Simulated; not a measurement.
# Lu3AlN: one candidate of a structure search, part 2 of 2

Aim: relax a trial structure of Lu3AlN and see where it ends.

DFT PBE, scalar-relativistic, plane waves, PAW. The steps go on from the part before.

**5. Final relaxation**

The end of the coarse run is made exact in the group found at a tolerance of 0.06 Å and reduced to its primitive cell.

File input.yaml:

```yaml
crystal:
  lattice:
    - [3.0769220741, 0.0, 0.0]
    - [0.0, 4.557855118, 4.0427254287]
    - [0.0, -4.557855118, 4.0427254287]
  atoms:
    - { symbol: Lu, position: [0.0, 0.3722270429, 0.0031142959] }
    - { symbol: Lu, position: [0.0, 0.0031142959, 0.3722270429] }
    - { symbol: Lu, position: [0.0, 0.853919691, 0.853919691] }
    - { symbol: Al, position: [0.0, 0.495394803, 0.495394803] }
    - { symbol: "N", position: [0.5, 0.6556526473, 0.6556526473] }
basis:
  ecutwfc: 420
kpoints:
  mp_grid: { grid: [12, 6, 6] }
hamiltonian:
  xc: pbe
scf:
  occupations: { method: gaussian, width: 0.1 }
output:
  forces: true
  stress: true
  eigenvalues: true
relax:
  adjacent_minimum: "off"
  f_tol: 0.01
  max_steps: 80
  cell: { stress_tol: 0.05 }
```

On the command line:

```sh
$ dft run input.yaml --threads 1 --pin off --max-ram 2560MiB --backend cpu --events-out ev --progress --plain --runs-dir out
```

The program printed:

```text
Warning: RAYON_NUM_THREADS=1 ignored (pool sized by the plan → 1); use --threads N
Engine: dft, x86_64-unknown-linux-gnu
Pseudopotentials: kind: paw
Pseudopotential: Lu, paw, valence charge 25, recommended cutoff 420 eV (normal), Lu.paw
Pseudopotential: Al, paw, valence charge 3, recommended cutoff 420 eV (normal), Al.paw
Pseudopotential: N, paw, valence charge 5, recommended cutoff 420 eV (normal), N.paw
Functional definition: PBE
  parameter kappa = 0.804
  parameter beta = 0.06672455060314922
  exchange = pbe_x(kappa = kappa, mu = beta*pi^2/3)
  correlation = pbe_c(beta = beta)
Crystal: 5 atoms, lattice volume = 113.392 Å³
Basis set: ecut = 420 eV, 2221 PW (Γ), exchange–correlation on 48×90×90 points (8 copies of the dense FFT grid, shifted against one another)
Bands: 50, of which v1, the nominal top of the filled ones, is band 42 counted from 1 (41 counted from 0)
Symmetry: 4 space group operations
Space group: Amm2 (ITA 38), of the structure as read, at distance tolerance 4.8e-5 Å
k-points: 91 of 432 (time reversal used)
Non-local potential: Lu, projectors of the file, l = 0: 3, l = 1: 2, l = 2: 2, l = 3: 3
Non-local potential: Al, projectors of the file, l = 0: 2, l = 1: 2, l = 2: 1
Non-local potential: N, projectors of the file, l = 0: 2, l = 1: 2, l = 2: 1
PAW form: soft (Blöchl's): semilocal exchange-correlation on the pseudo side does not see the compensation charge
PAW one-centre angular grid: Lu, 590 points (default); XC on 64 Gauss nodes
PAW one-centre angular grid: Al, 110 points (default); XC on 64 Gauss nodes
PAW one-centre angular grid: N, 110 points (default); XC on 64 Gauss nodes
Initial density: superposition of atomic densities (neutral atoms: chi_scale 0, normalization atom), corrected by the library's trained network
Initial wavefunctions: pseudopotential atomic-orbital guess
Functional: x = pbe(κ = 0.804, μ = 0.2195149727645171), c = pbe(β = 0.06672455060314922)
SCF iter   1: F=—  HF=-45118.698120 eV  |F-HF|=—  |Δ(HF+E_count)|=         —  Δρ=4.61e-3  dr2=3.81e-2  ethr=1.77e-3  ⟨swp⟩=7.7  Hψ=20049  notcnv=0
preconditioner: auto → Kerker (q_TF=auto, 2.590 Å⁻¹)  [metal: Δε(μ)=0.009 eV  Ē_g=12.028 eV  σ=0.100 eV  W_gap=0.05  n_scr=38 (ndim 8)  ℏωp=30.6 eV  f_vac=0.000  D(μ)=3.69/eV (n_scr^D=26)]
SCF iter   2: F=—  HF=-45118.687541 eV  |F-HF|=—  |Δ(HF+E_count)|=   1.06e-2  Δρ=2.99e-3  dr2=1.82e-2  ethr=4.59e-5  ⟨swp⟩=2.3  Hψ=9277  notcnv=0  defer=20
SCF iter   3: F=—  HF=-45118.686357 eV  |F-HF|=—  |Δ(HF+E_count)|=   1.18e-3  Δρ=1.26e-3  dr2=1.85e-3  ethr=2.19e-5  ⟨swp⟩=2.0  Hψ=6900  notcnv=0  defer=20
SCF iter   4: F=—  HF=-45118.684665 eV  |F-HF|=—  |Δ(HF+E_count)|=   1.69e-3  Δρ=7.61e-4  dr2=6.43e-4  ethr=2.23e-6  ⟨swp⟩=3.0  Hψ=10250  notcnv=0  defer=20
SCF iter   5: F=—  HF=-45118.684523 eV  |F-HF|=—  |Δ(HF+E_count)|=   1.42e-4  Δρ=3.43e-4  dr2=1.92e-4  ethr=7.75e-7  ⟨swp⟩=2.2  Hψ=8743  notcnv=0  defer=47
SCF iter   6: F=—  HF=-45118.684499 eV  |F-HF|=—  |Δ(HF+E_count)|=   2.41e-5  Δρ=1.37e-4  dr2=3.54e-5  ethr=2.32e-7  ⟨swp⟩=2.1  Hψ=7522  notcnv=0  defer=47
SCF iter   7: F=—  HF=-45118.684456 eV  |F-HF|=—  |Δ(HF+E_count)|=   4.30e-5  Δρ=8.91e-5  dr2=1.12e-5  ethr=4.26e-8  ⟨swp⟩=3.0  Hψ=9333  notcnv=0  defer=47
SCF iter   8: F=—  HF=-45118.684454 eV  |F-HF|=—  |Δ(HF+E_count)|=   1.48e-6  Δρ=4.41e-5  dr2=2.23e-6  ethr=1.35e-8  ⟨swp⟩=2.3  Hψ=7982  notcnv=0  defer=47
SCF iter   9: F=—  HF=-45118.684454 eV  |F-HF|=—  |Δ(HF+E_count)|=   3.74e-7  Δρ=1.91e-5  dr2=4.47e-7  ethr=2.69e-9  ⟨swp⟩=2.0  Hψ=7581  notcnv=0  defer=47
SCF iter  10: F=-45118.684454 eV  HF=-45118.684454 eV  |F-HF|=2.97e-8  |Δ(HF+E_count)|=   3.13e-8  Δρ=8.60e-6  dr2=6.26e-8  ethr=1.20e-10  ⟨swp⟩=13.0  Hψ=34124  notcnv=0
SCF 1 converged in 10 iterations: F = -45118.684454 eV  dr2 = 6.26e-8
relax step   1: F+E_penalty+E_count = -45118.68445359 eV  Δ(F+E_penalty+E_count) = +0.000e0 eV  max|allowed force component| = 6.194e-2 eV/Å  Δτ_max = 0.0000 Å  P = +0.170 GPa  Ω = 113.392 Å³  (10 SCF iters, dr2 threshold 1.00e-7 eV, accepted)
Crystal: 5 atoms, lattice volume = 113.836 Å³
Basis set: ecut = 420 eV, 2229 PW (Γ), exchange–correlation on 48×90×90 points (8 copies of the dense FFT grid, shifted against one another)
Initial density: handed on by an earlier stage of this run
Initial wavefunctions: those handed on with the density
iter 1 solved again at ethr=9.21e-7 eV; its pass at ethr=3.10e-3 eV (dr2=7.64e-4 eV) is discarded
SCF iter   1: F=—  HF=-45118.684871 eV  |F-HF|=—  |Δ(HF+E_count)|=         —  Δρ=6.55e-4  dr2=7.36e-4  ethr=9.21e-7  ⟨swp⟩=3.0  Hψ=25900  notcnv=0
preconditioner: auto → Kerker (q_TF=auto, 2.588 Å⁻¹)  [metal: Δε(μ)=0.012 eV  Ē_g=12.033 eV  σ=0.100 eV  W_gap=0.07  n_scr=38 (ndim 8)  ℏωp=30.5 eV  f_vac=0.000  D(μ)=3.67/eV (n_scr^D=26)]
SCF iter   2: F=—  HF=-45118.684741 eV  |F-HF|=—  |Δ(HF+E_count)|=   1.30e-4  Δρ=3.75e-4  dr2=2.62e-4  ethr=8.87e-7  ⟨swp⟩=1.0  Hψ=4550  notcnv=0
SCF iter   3: F=—  HF=-45118.684688 eV  |F-HF|=—  |Δ(HF+E_count)|=   5.36e-5  Δρ=1.43e-4  dr2=2.41e-5  ethr=3.15e-7  ⟨swp⟩=2.0  Hψ=8082  notcnv=0
SCF iter   4: F=—  HF=-45118.684651 eV  |F-HF|=—  |Δ(HF+E_count)|=   3.67e-5  Δρ=6.96e-5  dr2=1.04e-5  ethr=2.90e-8  ⟨swp⟩=3.0  Hψ=10780  notcnv=0
SCF iter   5: F=—  HF=-45118.684649 eV  |F-HF|=—  |Δ(HF+E_count)|=   1.75e-6  Δρ=3.02e-5  dr2=2.26e-6  ethr=1.25e-8  ⟨swp⟩=2.0  Hψ=7251  notcnv=0
SCF iter   6: F=-45118.684649 eV  HF=-45118.684649 eV  |F-HF|=5.79e-8  |Δ(HF+E_count)|=   3.38e-7  Δρ=9.64e-6  dr2=1.39e-7  ethr=3.28e-10  ⟨swp⟩=8.5  Hψ=32366  notcnv=0
SCF 2 converged in 6 iterations: F = -45118.684649 eV  dr2 = 1.39e-7
relax step   2: F+E_penalty+E_count = -45118.68464909 eV  Δ(F+E_penalty+E_count) = -1.955e-4 eV  max|allowed force component| = 3.562e-2 eV/Å  Δτ_max = 0.0039 Å  P = -0.008 GPa  Ω = 113.836 Å³  energy of the carried Pulay correction = -3.565e-4 eV  (6 SCF iters, dr2 threshold 2.72e-7 eV, accepted)
Crystal: 5 atoms, lattice volume = 113.912 Å³
iter 1 solved again at ethr=3.28e-7 eV; its pass at ethr=3.10e-3 eV (dr2=2.72e-4 eV) is discarded
SCF iter   1: F=—  HF=-45118.684844 eV  |F-HF|=—  |Δ(HF+E_count)|=         —  Δρ=2.93e-4  dr2=2.61e-4  ethr=3.28e-7  ⟨swp⟩=3.0  Hψ=21619  notcnv=0
preconditioner: auto → Kerker (q_TF=auto, 2.588 Å⁻¹)  [metal: Δε(μ)=0.005 eV  Ē_g=12.032 eV  σ=0.100 eV  W_gap=0.03  n_scr=38 (ndim 8)  ℏωp=30.5 eV  f_vac=0.000  D(μ)=3.75/eV (n_scr^D=30)]
SCF iter   2: F=—  HF=-45118.684812 eV  |F-HF|=—  |Δ(HF+E_count)|=   3.19e-5  Δρ=1.63e-4  dr2=1.09e-4  ethr=3.15e-7  ⟨swp⟩=1.2  Hψ=4565  notcnv=0
SCF iter   3: F=—  HF=-45118.684795 eV  |F-HF|=—  |Δ(HF+E_count)|=   1.73e-5  Δρ=4.46e-5  dr2=3.80e-6  ethr=1.31e-7  ⟨swp⟩=2.0  Hψ=7523  notcnv=0
SCF iter   4: F=—  HF=-45118.684772 eV  |F-HF|=—  |Δ(HF+E_count)|=   2.27e-5  Δρ=4.51e-5  dr2=2.26e-6  ethr=4.57e-9  ⟨swp⟩=3.0  Hψ=11265  notcnv=0
SCF iter   5: F=—  HF=-45118.684771 eV  |F-HF|=—  |Δ(HF+E_count)|=   1.36e-6  Δρ=1.47e-5  dr2=4.91e-7  ethr=2.73e-9  ⟨swp⟩=3.0  Hψ=9085  notcnv=0
SCF iter   6: F=—  HF=-45118.684771 eV  |F-HF|=—  |Δ(HF+E_count)|=   1.56e-7  Δρ=6.67e-6  dr2=1.06e-7  ethr=5.91e-10  ⟨swp⟩=2.0  Hψ=8291  notcnv=0
SCF iter   7: F=—  HF=-45118.684771 eV  |F-HF|=—  |Δ(HF+E_count)|=   9.50e-9  Δρ=4.90e-6  dr2=2.76e-8  ethr=9.55e-11  ⟨swp⟩=9.2  Hψ=28596  notcnv=0
SCF iter   8: F=-45118.684771 eV  HF=-45118.684771 eV  |F-HF|=3.80e-9  |Δ(HF+E_count)|=   3.12e-8  Δρ=1.76e-6  dr2=5.08e-9  ethr=3.32e-11  ⟨swp⟩=6.4  Hψ=22511  notcnv=0
SCF 3 converged in 8 iterations: F = -45118.684771 eV  dr2 = 5.08e-9
relax step   3: F+E_penalty+E_count = -45118.68477069 eV  Δ(F+E_penalty+E_count) = -1.216e-4 eV  max|allowed force component| = 2.105e-2 eV/Å  Δτ_max = 0.0030 Å  P = +0.006 GPa  Ω = 113.912 Å³  energy of the carried Pulay correction = -4.168e-4 eV  (8 SCF iters, dr2 threshold 7.93e-8 eV, accepted)
Crystal: 5 atoms, lattice volume = 113.927 Å³
iter 1 solved again at ethr=4.56e-8 eV; its pass at ethr=3.10e-3 eV (dr2=3.79e-5 eV) is discarded
SCF iter   1: F=—  HF=-45118.684839 eV  |F-HF|=—  |Δ(HF+E_count)|=         —  Δρ=1.21e-4  dr2=3.62e-5  ethr=4.56e-8  ⟨swp⟩=3.9  Hψ=25617  notcnv=0
preconditioner: auto → Kerker (q_TF=auto, 2.588 Å⁻¹)  [metal: Δε(μ)=0.013 eV  Ē_g=12.030 eV  σ=0.100 eV  W_gap=0.07  n_scr=38 (ndim 8)  ℏωp=30.5 eV  f_vac=0.000  D(μ)=3.75/eV (n_scr^D=30)]
SCF iter   2: F=—  HF=-45118.684809 eV  |F-HF|=—  |Δ(HF+E_count)|=   2.95e-5  Δρ=7.19e-5  dr2=1.58e-5  ethr=4.36e-8  ⟨swp⟩=1.0  Hψ=4551  notcnv=0
SCF iter   3: F=—  HF=-45118.684808 eV  |F-HF|=—  |Δ(HF+E_count)|=   1.05e-6  Δρ=2.82e-5  dr2=1.24e-6  ethr=1.90e-8  ⟨swp⟩=2.0  Hψ=7800  notcnv=0
SCF iter   4: F=—  HF=-45118.684807 eV  |F-HF|=—  |Δ(HF+E_count)|=   7.05e-7  Δρ=1.89e-5  dr2=3.81e-7  ethr=1.49e-9  ⟨swp⟩=3.3  Hψ=11754  notcnv=0
SCF iter   5: F=—  HF=-45118.684807 eV  |F-HF|=—  |Δ(HF+E_count)|=   1.30e-7  Δρ=7.12e-6  dr2=9.77e-8  ethr=4.59e-10  ⟨swp⟩=3.0  Hψ=11124  notcnv=0
SCF iter   6: F=-45118.684807 eV  HF=-45118.684807 eV  |F-HF|=1.46e-8  |Δ(HF+E_count)|=   2.55e-8  Δρ=3.30e-6  dr2=2.25e-8  ethr=3.34e-11  ⟨swp⟩=9.2  Hψ=28057  notcnv=0
SCF 4 converged in 6 iterations: F = -45118.684807 eV  dr2 = 2.25e-8
relax step   4: F+E_penalty+E_count = -45118.68480708 eV  Δ(F+E_penalty+E_count) = -3.640e-5 eV  max|allowed force component| = 2.083e-3 eV/Å  Δτ_max = 0.0012 Å  P = +0.008 GPa  Ω = 113.927 Å³  energy of the carried Pulay correction = -4.291e-4 eV  (6 SCF iters, dr2 threshold 2.77e-8 eV, accepted)
Initial wavefunctions: pseudopotential atomic-orbital guess (no wavefunctions were taken with the density)
iter 1 solved again at ethr=1.90e-7 eV; its pass at ethr=3.10e-3 eV (dr2=1.57e-4 eV) is discarded
SCF iter   1: F=—  HF=-45118.685240 eV  |F-HF|=—  |Δ(HF+E_count)|=         —  Δρ=3.69e-5  dr2=7.41e-8  ethr=1.90e-7  ⟨swp⟩=5.0  Hψ=38802  notcnv=0
eigensolver tolerance schedule: the retry pair's looser diagonalisation over-reported the residual by 2122.88 of it (diagonalisation noise at 0.15 of the residual, at the tolerance the schedule requests for it); recorded, not acted on — ethr = c·dr2/N_el stays at c = 1.0e-1
SCF iter   2: F=—  HF=-45118.685221 eV  |F-HF|=—  |Δ(HF+E_count)|=   1.83e-5  Δρ=1.95e-5  dr2=4.11e-8  ethr=8.93e-11  ⟨swp⟩=4.0  Hψ=14758  notcnv=0
SCF iter   3: F=—  HF=-45118.685223 eV  |F-HF|=—  |Δ(HF+E_count)|=   1.53e-6  Δρ=8.96e-6  dr2=1.06e-8  ethr=4.95e-11  ⟨swp⟩=2.9  Hψ=11086  notcnv=0
SCF iter   4: F=—  HF=-45118.685223 eV  |F-HF|=—  |Δ(HF+E_count)|=   3.93e-7  Δρ=1.11e-6  dr2=1.84e-9  ethr=1.28e-11  ⟨swp⟩=2.9  Hψ=10734  notcnv=0
SCF iter   5: F=—  HF=-45118.685223 eV  |F-HF|=—  |Δ(HF+E_count)|=   2.77e-9  Δρ=6.38e-7  dr2=8.09e-10  ethr=2.22e-12  ⟨swp⟩=2.1  Hψ=7871  notcnv=0
SCF iter   6: F=—  HF=-45118.685223 eV  |F-HF|=—  |Δ(HF+E_count)|=  7.20e-10  Δρ=4.87e-7  dr2=3.26e-10  ethr=1.00e-12  ⟨swp⟩=3.2  Hψ=9617  notcnv=0
SCF iter   7: F=-45118.685223 eV  HF=-45118.685223 eV  |F-HF|=6.55e-11  |Δ(HF+E_count)|=  2.11e-10  Δρ=1.99e-7  dr2=4.00e-11  ethr=1.00e-12  ⟨swp⟩=6.6  Hψ=31419  notcnv=0
SCF 5 converged in 7 iterations: F = -45118.685223 eV  dr2 = 4.00e-11
relax step   5: F+E_penalty+E_count = -45118.68522314 eV  Δ(F+E_penalty+E_count) = -4.161e-4 eV  max|allowed force component| = 2.091e-3 eV/Å  Δτ_max = 0.0000 Å  P = +0.014 GPa  Ω = 113.927 Å³  stress off target by 2.50e-2 GPa  SCF on the basis re-selected at this cell (its energy is not comparable with the rows above)  (7 SCF iters)
basis re-selected at this cell: Δ(F+E_penalty+E_count) = -4.161e-4 eV, ΔP = +0.005 GPa vs the last step (what re-selecting the basis moved, of the pressure what is left beyond the Pulay correction that the steps carried, after the strain that the cell walked since its last selection, with what the two solves' SCF thresholds leave and, on support functions, any second-order correction that the steps lacked; it is no measure of the basis error at this ecutwfc). This SCF's stress stands 2.50e-2 GPa from its target on what of the cell is left free (relax.cell.stress_tol is 5.00e-2 GPa) and its largest allowed force component is 2.09e-3 eV/Å (relax.f_tol is 1.00e-2 eV/Å): within both
SCF converged after 7 iterations
Free energy (F): -45118.685223 eV
Harris-Foulkes:  -45118.685223 eV  (|F-HF|=6.55e-11)
Internal energy: -45118.666481 eV  (E = F + TS)
E sigma→0 (E₀):  -45118.675852 eV
Entropy (-TS):   -0.018742 eV (-3.748 meV/atom)
Fermi energy:    12.122285 eV
--- Per-component energies (eV) ---
  E_band       = -107.116428
  E_kinetic    = 1409.083072
  E_local      = -22746.638947  (includes V_loc(G=0)·N_el)
  E_nonlocal   = 1786.470267
  E_hartree    = 9645.422491
  E_xc         = -753.770233
  E_vxc        = -879.434462  (∫ρ·V_xc dr)
  E_paw        = -22717.895151  (= ΣΔE_a)
  E_vpaw       = 1032.557855  (= ΣTr[D̂ρ^β])
  E_aug_tail   = 0.000195  (compensation charges beyond the density's cutoff)
  E_ewald      = -11741.338175
  E_smearing   = -0.018742  (= −TS)
  E_closure    = -0.000000  (closes the sum)
  Σ components = -45118.685223   (vs F -45118.685223, Δ=0.00e0)
--- Forces (eV/Å), atoms counted from 1 ---
  atom   1  Lu    -0.00000000     0.00023782    -0.00050528
  atom   2  Lu    -0.00000000    -0.00023782    -0.00050528
  atom   3  Lu     0.00000000     0.00000000    -0.00128515
  atom   4  Al     0.00000000     0.00000000     0.00020876
  atom   5  N      0.00000000     0.00000000     0.00209185
  max |Σ_I F_I| component: 4.91e-6 eV/Å
--- Stress (GPa, compression-positive) ---
        0.007366       0.000000       0.000000
        0.000000       0.008132       0.000000
        0.000000       0.000000       0.025050
  P = ⅓ Tr σ = 0.0135 GPa (0.135 kbar)
--- Band table (eV; the first three rows and the last of 91) ---
  k-point 0: bands = ["-44.3539", "-44.3458", "-43.9763", "-15.2855", "-15.1825", "-15.0382", "-15.0017", "-14.7134", "-14.7021", "-14.6852", "-14.5804", "-14.3750", "-3.0280", "5.7759", "6.8175", "6.8308", "6.8456", "6.8456", "6.8767", "6.8802", "6.8930", "6.9013", "6.9100", "6.9130", "6.9162", "6.9214", "6.9396", "6.9459", "7.0189", "7.0305", "7.1161", "7.2022", "7.2539", "7.2727", "7.2856", "7.3457", "7.4649", "8.7936", "10.4386", "10.6363", "11.4577", "11.5332", "11.7509", "13.0777", "13.3616", "14.1831", "14.6214", "15.0382", "15.6869", "16.2863"]
  k-point 1: bands = ["-44.3537", "-44.3459", "-43.9765", "-15.2845", "-15.1568", "-15.0461", "-14.9972", "-14.7247", "-14.7014", "-14.6856", "-14.5947", "-14.3755", "-3.0240", "5.7252", "6.7974", "6.8228", "6.8382", "6.8471", "6.8554", "6.8930", "6.8938", "6.9038", "6.9100", "6.9124", "6.9159", "6.9177", "6.9400", "6.9456", "6.9552", "7.1159", "7.1571", "7.2055", "7.2480", "7.2725", "7.2854", "7.3823", "7.6325", "8.7944", "10.2138", "10.4590", "11.4387", "11.6487", "11.8121", "13.0625", "13.4024", "13.9822", "14.6097", "14.9568", "15.8835", "16.2446"]
  k-point 2: bands = ["-44.3532", "-44.3462", "-43.9767", "-15.2809", "-15.1013", "-15.0510", "-14.9949", "-14.7633", "-14.6997", "-14.6864", "-14.6175", "-14.3764", "-3.0162", "5.6401", "6.7738", "6.8218", "6.8369", "6.8476", "6.8526", "6.8950", "6.8957", "6.9073", "6.9096", "6.9113", "6.9155", "6.9163", "6.9411", "6.9413", "6.9446", "7.1156", "7.1902", "7.2187", "7.2422", "7.2722", "7.2852", "7.4130", "8.1370", "8.7964", "9.6860", "10.1971", "11.3660", "11.8045", "11.9491", "12.9611", "13.2731", "13.7768", "14.7110", "15.0923", "16.1157", "16.1788"]
  k-point 90: bands = ["-44.3082", "-44.3023", "-43.9307", "-15.4402", "-15.4234", "-15.2283", "-15.0837", "-14.9831", "-14.9750", "-14.8944", "-14.6683", "-14.6218", "-2.3453", "5.2491", "6.8074", "6.8090", "6.8736", "6.8770", "6.8847", "6.8853", "6.8888", "6.8990", "6.9111", "6.9136", "6.9165", "6.9262", "6.9303", "6.9429", "7.1131", "7.1492", "7.2108", "7.2511", "7.2686", "7.2772", "7.3029", "7.7043", "8.3809", "10.7390", "10.8233", "11.2919", "11.3476", "12.2416", "12.9756", "12.9945", "13.3012", "13.5454", "14.3342", "14.5945", "14.9164", "15.0598"]
--- Relaxed structure (4 steps of the walk, 4 accepted, 1 SCFs on fresh bases) ---
  F+E_penalty+E_count = -45118.68522314 eV   max|allowed force component| = 2.091e-3 eV/Å   (the final SCF, on the basis selected at the relaxed cell)
  cell:  # Å, volume = 113.9271 Å³
    - [3.075454642135087, 0.0, 0.0]
    - [0.0, 4.579252216942628, 4.044764833188317]
    - [0.0, -4.579252216942628, 4.044764833188317]
  atoms:
    - { symbol: Lu, position: [0.0, 0.37195481579906725, 0.0031460344146748698] }
    - { symbol: Lu, position: [0.0, 0.0031460344146748698, 0.37195481579906725] }
    - { symbol: Lu, position: [0.0, 0.8537552746315432, 0.8537552746315432] }
    - { symbol: Al, position: [0.0, 0.49528835558182904, 0.49528835558182904] }
    - { symbol: N, position: [0.5, 0.656163999672886, 0.656163999672886] }
```

It took 5.1 min on 1 thread of Intel Xeon at 2.70GHz, shared host; peak memory 0.66 GiB.

Step by step:

| step | energy from step 1 (eV/cell) | largest force component (eV/Å) | pressure (GPa) | volume (Å³) |
| --- | --- | --- | --- | --- |
| 1 | 0.0000 | 0.0619 | 0.17 | 113.39 |
| 2 | -0.0002 | 0.0356 | -0.01 | 113.84 |
| 3 | -0.0003 | 0.0210 | 0.01 | 113.91 |
| 4 | -0.0004 | 0.0021 | 0.01 | 113.93 |
| 5 | -0.0008 | 0.0021 | 0.01 | 113.93 |

Step 1 is the start. Step 5 repeats the geometry before it on a plane-wave basis chosen anew for that cell, so its energy need not be comparable with the rows above.

Lengths and angles in the start's conventional setting:

|  | before | after | change |
| --- | --- | --- | --- |
| a (Å) | 3.077 | 3.075 | 0.0 % |
| b (Å) | 9.116 | 9.159 | +0.5 % |
| c (Å) | 8.085 | 8.090 | +0.1 % |
| volume (Å³/atom) | 22.68 | 22.79 | +0.5 % |
| shortest distance (Å) | 2.011 | 2.015 | +0.2 % |
| space group (0.01 Å) | Amm2 | Amm2 | same |

The run keeps the 4 symmetry operations of the start, so it could not have lowered the symmetry.

**6. Outcome**

What follows sums up all 2 parts. Changes of volume or cell count from the first structure of part 1.

| quantity | value |
| --- | --- |
| symmetry at the end (tolerance 0.05 Å) | space group Amm2 (No. 38) |
| conventional cell | a = 3.075 Å, b = 9.159 Å, c = 8.090 Å, α = 90.00°, β = 90.00°, γ = 90.00° |
| volume | 22.79 Å³/atom |
| energy over the elements (uncorrected; H, N, O, F and Cl as molecules) | +0.02 eV/atom |
| gap on the mesh | none (metal) |

In words: The space group Amm2 (No. 38) is kept, and the volume per atom grows by 13.5 % from the first guess. The formation energy of this structure is too near zero to say whether it is bound against the elements. No finished test with a distortion of lower symmetry is shown, so the end may be a saddle point. Spin-orbit coupling is left out for Lu. Spin polarisation is off in the runs that give these values; a magnetic solution could lie lower. Where forces pass 15 eV/Å atoms stand far too close, the PAW spheres overlap strongly and those numbers are rough.
